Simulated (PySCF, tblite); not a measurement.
**C6H5BrNP: geometry, infrared bands and NMR shifts**

Aim: predict the infrared bands and NMR shifts of C6H5BrNP (`C=Cc1cpcc(Br)n1`).

Programs: tblite 0.8.0 and PySCF 2.14.0, with density-fitted response routines of our own. Each step states its level of theory. These are calculated values for one molecule in the gas phase, unless marked as measured. Atoms count from 0, in the outputs and in this text.

## 1. The molecule as given

14 atoms, charge 0, multiplicity 1; geometry from: force field or distance geometry start.

Bonds of the start (Å): C0–C1 1.35, C1–C2 1.49, C2–C3 1.41, C3–P4 1.84, P4–C5 1.84, C5–C6 1.38, C6–Br7 1.92, C6–N8 1.36, N8–C2 1.36, C0–H9 1.08, C0–H10 1.10, C1–H11 1.08, C3–H12 1.08, C5–H13 1.09.

## 2. Relaxing the molecule with GFN2-xTB

What the job is given:

```
{"job": {"kind": "relax", "xc": "GFN2-xTB", "basis": "xTB"}, "charge": 0, "multiplicity": 1}
C     -2.358800    -0.762000     0.924200
C     -1.802500     0.239800     0.219700
C     -0.349800     0.306000    -0.105300
C      0.073500     1.422500    -0.849500
P      1.831300     1.654200    -1.334100
C      2.525200     0.124200    -0.595800
C      1.734900    -0.778600     0.094000
Br     2.627100    -2.315200     0.815800
N      0.402700    -0.732500     0.342200
H     -1.795800    -1.603100     1.302200
H     -3.434000    -0.752600     1.136500
H     -2.428300     1.048700    -0.115800
H     -0.624900     2.190600    -1.139400
H      3.598800    -0.042400    -0.717000
```

On the command line:

```bash
> OMP_NUM_THREADS=1 python probes_run.py task.json out
```

The driver reads the jobs from task.json and runs them one after another.

Log:

```text
step      E/eV     max force
  0    -676.13378    3.070
  1    -676.41629    1.448
  2    -676.50498    0.961
  3    -676.53705    0.541
  4    -676.55263    0.350
  5    -676.56041    0.275
  6    -676.57296    0.229
  7    -676.57535    0.105
  8    -676.57649    0.058
  9    -676.57689    0.052
 10    -676.57767    0.081
 11    -676.57846    0.077
 12    -676.57909    0.062
 13    -676.57937    0.042
 14    -676.57954    0.040
 15    -676.57975    0.044
 16    -676.58000    0.048
 17    -676.58021    0.042
 18    -676.58037    0.028
 19    -676.58052    0.030
 20    -676.58069    0.037
 21    -676.58088    0.042
 22    -676.58106    0.039
 23    -676.58122    0.040
 24    -676.58137    0.037
 25    -676.58151    0.036
 26    -676.58162    0.024
 27    -676.58167    0.016
 28    -676.58170    0.012
 29    -676.58171    0.011
 30    -676.58172    0.010
```

Step by step:

| step | energy from step 0 (eV) | largest force (eV/Å) |
| --- | --- | --- |
| 0 | 0.0000 | 3.0702 |
| 1 | -0.2825 | 1.4478 |
| 2 | -0.3712 | 0.9605 |
| 3 | -0.4033 | 0.5415 |
| 4 | -0.4189 | 0.3499 |
| 5 | -0.4266 | 0.2745 |
| 6 | -0.4392 | 0.2286 |
| 7 | -0.4416 | 0.1050 |
| 8 | -0.4427 | 0.0575 |
| 9 | -0.4431 | 0.0524 |
| 10 | -0.4439 | 0.0810 |
| 11 | -0.4447 | 0.0769 |
| 12 | -0.4453 | 0.0621 |
| 13 | -0.4456 | 0.0424 |
| 14 | -0.4458 | 0.0401 |
| 15 | -0.4460 | 0.0441 |
| 16 | -0.4462 | 0.0484 |
| 17 | -0.4464 | 0.0421 |
| 18 | -0.4466 | 0.0277 |
| 19 | -0.4467 | 0.0303 |
| 20 | -0.4469 | 0.0372 |
| 21 | -0.4471 | 0.0422 |
| 22 | -0.4473 | 0.0392 |
| 23 | -0.4474 | 0.0404 |
| 24 | -0.4476 | 0.0369 |
| 25 | -0.4477 | 0.0356 |
| 26 | -0.4478 | 0.0241 |
| 27 | -0.4479 | 0.0162 |
| 28 | -0.4479 | 0.0123 |
| 29 | -0.4479 | 0.0107 |
| 30 | -0.4479 | 0.0105 |

Distances of close pairs at the start and the end, largest changes first:

| bond | before (Å) | after (Å) | change (Å) |
| --- | --- | --- | --- |
| C3–P4 | 1.838 | 1.733 | -0.105 |
| P4–C5 | 1.835 | 1.735 | -0.100 |
| C6–N8 | 1.356 | 1.302 | -0.054 |
| C1–C2 | 1.490 | 1.460 | -0.030 |
| C2–N8 | 1.358 | 1.332 | -0.026 |
| C0–H10 | 1.096 | 1.076 | -0.020 |
| C0–C1 | 1.345 | 1.328 | -0.018 |
| C2–C3 | 1.407 | 1.392 | -0.015 |

The next job starts from the end point, and lists it.

## 3. Vibrational analysis with GFN2-xTB

What the job is given:

```
{"job": {"kind": "ir", "xc": "GFN2-xTB", "basis": "xTB"}, "charge": 0, "multiplicity": 1}
C     -2.320782    -0.759524     0.914850
C     -1.783474     0.238519     0.223757
C     -0.362154     0.305466    -0.104243
C      0.129303     1.385085    -0.832982
P      1.785197     1.597547    -1.296224
C      2.457564     0.158712    -0.597386
C      1.674509    -0.743595     0.089240
Br     2.542135    -2.303819     0.820001
N      0.395206    -0.701759     0.327014
H     -1.708608    -1.573034     1.264994
H     -3.371222    -0.791708     1.146492
H     -2.385397     1.063008    -0.134659
H     -0.569050     2.154114    -1.137288
H      3.516095    -0.029486    -0.705732
```

Log:

```text
mode    cm-1     km/mol
  1      70.3      0.59
  2     120.5      0.18
  3     130.1      0.30
  4     163.3      0.34
  5     246.9      0.09
  6     255.3      2.94
  7     274.7      1.76
  8     402.8      1.13
  9     440.7      4.81
 10     454.9      1.67
 11     550.9      4.14
 12     606.7      7.03
 13     717.9      3.78
 14     774.3     36.60
 15     775.2     15.76
 16     816.2      0.49
 17     886.0      9.09
 18     891.8     12.82
 19     905.7      7.75
 20     980.4      1.26
 21    1011.6     21.49
 22    1022.9      2.22
 23    1140.0     49.97
 24    1160.5      9.02
 25    1263.7     62.58
 26    1303.8     45.45
 27    1355.2      4.04
 28    1394.5     25.86
 29    1440.3    182.50
 30    1528.3    136.98
 31    1661.1     15.30
 32    3048.5      3.37
 33    3063.2     35.47
 34    3070.5      6.32
 35    3111.2      7.33
 36    3145.6     28.55
```

Which atoms move in the most intense modes:

| cm⁻¹ | km/mol | atoms |
| --- | --- | --- |
| 774 | 36.6 | C6 50 %, C1 12 % |
| 1140 | 50.0 | H13 43 %, N8 11 % |
| 1264 | 62.6 | C5 23 %, H13 17 %, C2 16 %, H11 14 % |
| 1304 | 45.5 | H11 47 %, C5 11 % |
| 1440 | 182.5 | N8 41 %, C2 40 % |
| 1528 | 137.0 | C6 46 %, C2 15 %, N8 13 %, C3 13 % |
| 3063 | 35.5 | H11 89 % |
| 3146 | 28.6 | H9 49 %, H10 40 % |

## 4. NMR shieldings: PBE0/pcSseg-1

The job, as its differences from that of step 3:

```diff
@@ -1,2 +1,2 @@
-{"job": {"kind": "ir", "xc": "GFN2-xTB", "basis": "xTB"}, "charge": 0, "multiplicity": 1}
+{"job": {"kind": "nmr", "xc": "PBE0", "basis": "pcSseg-1"}, "charge": 0, "multiplicity": 1}
 C     -2.320782    -0.759524     0.914850
```

Level: GIAO PBE0/pcSseg-1 NMR shielding, non-relativistic, gas phase.

Log:

```text
coarse grid: 62304 points
cycle   1  E = -3200.7254144510  dE =  3.589e-01  |g| = 7.964e-01  |ddm| = 4.049e+00
cycle   2  E = -3200.6955952683  dE =  2.982e-02  |g| = 6.638e-01  |ddm| = 9.854e-01
cycle   3  E = -3200.7658541729  dE = -7.026e-02  |g| = 2.584e-01  |ddm| = 7.801e-01
cycle   4  E = -3200.7801052328  dE = -1.425e-02  |g| = 8.502e-02  |ddm| = 2.959e-01
cycle   5  E = -3200.7816957486  dE = -1.591e-03  |g| = 2.548e-02  |ddm| = 9.969e-02
cycle   6  E = -3200.7818552051  dE = -1.595e-04  |g| = 5.875e-03  |ddm| = 2.701e-02
cycle   7  E = -3200.7818634315  dE = -8.226e-06  |g| = 2.310e-03  |ddm| = 7.914e-03
final grid: 130104 points
cycle   8  E = -3200.7818748510  dE =  3.607e-06  |g| = 4.399e-03  |ddm| = 6.969e-03
cycle   9  E = -3200.7818597001  dE =  1.515e-05  |g| = 8.789e-03  |ddm| = 1.308e-02
cycle  10  E = -3200.7818797654  dE = -2.007e-05  |g| = 5.423e-04  |ddm| = 8.840e-03
cycle  11  E = -3200.7818798457  dE = -8.025e-08  |g| = 8.612e-05  |ddm| = 6.085e-04
cycle  12  E = -3200.7818798474  dE = -1.714e-09  |g| = 1.626e-05  |ddm| = 9.253e-05
cycle  13  E = -3200.7818798475  dE = -8.731e-11  |g| = 5.219e-06  |ddm| = 2.420e-05
converged SCF energy = -3200.7818798475

GIAO shielding tensors (ppm)
atom      isotropic    diamagn.    paramagn.     s11        s22        s33       span
  0 C       52.323     253.153    -200.830    -64.472     46.343    175.100    239.573
  1 C       43.314     255.504    -212.189    -65.487     61.385    134.044    199.531
  2 C       24.392     252.263    -227.871    -68.087      1.593    139.671    207.758
  3 C       34.608     261.704    -227.097   -122.183     51.269    174.737    296.920
  4 P       29.593     966.110    -936.517   -319.833    -93.694    502.306    822.139
  5 C       29.029     262.590    -233.561   -128.242     56.622    158.706    286.948
  6 C       17.393     247.716    -230.323    -66.303     44.724     73.758    140.061
  7 Br    1706.433    3122.067   -1415.634    929.760   1289.203   2900.336   1970.576
  8 N      -76.435     336.576    -413.011   -357.132   -125.539    253.365    610.498
  9 H       24.134      31.347      -7.213     21.527     22.871     28.003      6.476
 10 H       25.598      27.583      -1.985     23.539     24.875     28.381      4.843
 11 H       24.893      31.445      -6.552     22.527     23.428     28.725      6.198
 12 H       23.329      32.051      -8.722     19.843     21.638     28.507      8.664
 13 H       22.833      30.080      -7.247     18.837     19.599     30.062     11.226
```

It took 50 s on 1 thread of Arm Neoverse V2, shared host; peak memory 1 GiB.

Shifts follow as δ = σ(reference) − σ, with reference shieldings (ppm) from runs at the same level and on the same kind of geometry: ¹H TMS 31.72, ¹³C TMS 186.9, ¹⁵N NH3 267.7, ³¹P H3PO4 318.4, ⁷⁹Br HBr 2622. The references are single molecules in the gas phase, so shifts against H2O, NH3, PH3, H3PO4 or CFCl3 are not on the usual liquid scales and can be off by tens of ppm.

| atoms | environment | σ (ppm) | δ (ppm) | δ scaled to CDCl3 |
| --- | --- | --- | --- | --- |
| C6 | aromatic carbon bearing bromine | 17.4 | 169.5 | 148.7 |
| C2 | substituted aromatic carbon next to a ring nitrogen | 24.4 | 162.5 | 156.7 |
| C5 | aromatic CH | 29.0 | 157.9 | 152.2 |
| C3 | aromatic CH | 34.6 | 152.3 | 146.7 |
| C1 | alkene CH | 43.3 | 143.6 | 138.2 |
| C0 | terminal =CH2 carbon | 52.3 | 134.6 | 129.5 |
| H13 | hydrogen on an aromatic CH | 22.83 | 8.88 | 8.48 |
| H12 | hydrogen on an aromatic CH | 23.33 | 8.39 | 8.01 |
| H9 | hydrogen on a terminal =CH2 carbon | 24.13 | 7.58 | 7.25 |
| H11 | hydrogen on an alkene CH | 24.89 | 6.82 | 6.54 |
| H10 | hydrogen on a terminal =CH2 carbon | 25.60 | 6.12 | 5.87 |
| P4 | phosphorus bonded to 2 C, in a 6-membered ring | 29.6 | 288.8 | – |
| Br7 | bromine bonded to C | 1706 | 916 | – |
| N8 | pyridine-type ring nitrogen | -76.4 | 344.2 | – |

The scaled column applies a straight-line fit of computed shieldings to shifts measured in CDCl3, with any fitted terms for Cl, Br or S neighbours (root-mean-square error 0.16 ppm for H, 1.9 ppm for C).

The run also stored atomic charges by several schemes (e):

| atoms | Mulliken | IAO | Hirshfeld | ESP fit |
| --- | --- | --- | --- | --- |
| C0 | -0.05 | -0.27 | -0.07 | -0.04 |
| C1 | -0.23 | -0.16 | -0.05 | -0.57 |
| C2 | 0.20 | 0.16 | 0.07 | 0.48 |
| C3 | -0.38 | -0.42 | -0.11 | -0.17 |
| P4 | 0.56 | 0.46 | 0.15 | -0.09 |
| C5 | -0.31 | -0.42 | -0.12 | 0.16 |
| C6 | 0.15 | 0.10 | 0.07 | -0.19 |
| Br7 | -0.11 | -0.02 | -0.04 | -0.05 |
| N8 | -0.46 | -0.27 | -0.14 | -0.15 |

Mayer bond orders: C0–C1 1.94, C1–C2 1.05, C2–C3 1.32, C3–P4 1.33, P4–C5 1.31, C5–C6 1.30, C6–Br7 1.02, C6–N8 1.55, N8–C2 1.42.

Ring of atoms C2, C3, P4, C5, C6, N8: NICS(0) -5.8, NICS(1) -9.3, NICS(1)zz -21.5 ppm (means of both faces).

## 5. Summary of results

| quantity | value |
| --- | --- |
| strongest single infrared mode (GFN2-xTB) | 1440 cm⁻¹, 182 km/mol |
| zero-point energy (GFN2-xTB) | 57.4 kcal/mol |
| ¹³C shifts against TMS (PBE0/pcSseg-1) | 169.5, 162.5, 157.9, 152.3, 143.6, 134.6 ppm |
| ¹H shifts against TMS (PBE0/pcSseg-1) | 8.88, 8.39, 7.58, 6.82, 6.12 ppm |
| ³¹P shifts against H3PO4 (PBE0/pcSseg-1) | 288.8 ppm |
| ⁷⁹Br shifts against HBr (PBE0/pcSseg-1) | 916 ppm |
| ¹⁵N shifts against NH3 (PBE0/pcSseg-1) | 344.2 ppm |

The optimisation took 30 steps and gained 0.448 eV; among the close pairs (by a distance rule), C3–P4 changed most, from 1.838 to 1.733 Å. All 36 modes are real, so the xTB geometry is a minimum. The strongest single mode, at 1440 cm⁻¹, moves mainly N8 and C2. Unscaled tight-binding wavenumbers are off by several per cent, some by more. Its intensities can rank the bands wrongly. C6 stands next to heavy halogen, whose spin-orbit shielding this run leaves out, so the computed shift lies too far downfield, most of all for carbon beside Br or I. At PBE0/pcSseg-1: The widest tensor belongs to Br7: span 1971 ppm, with a paramagnetic part of -1416 ppm. NICS(1)zz of -21 ppm above the planar ring from C2 marks a diatropic (aromatic) ring current. Spin-orbit coupling is left out, which matters for shieldings and couplings at and beside the heavy atoms.
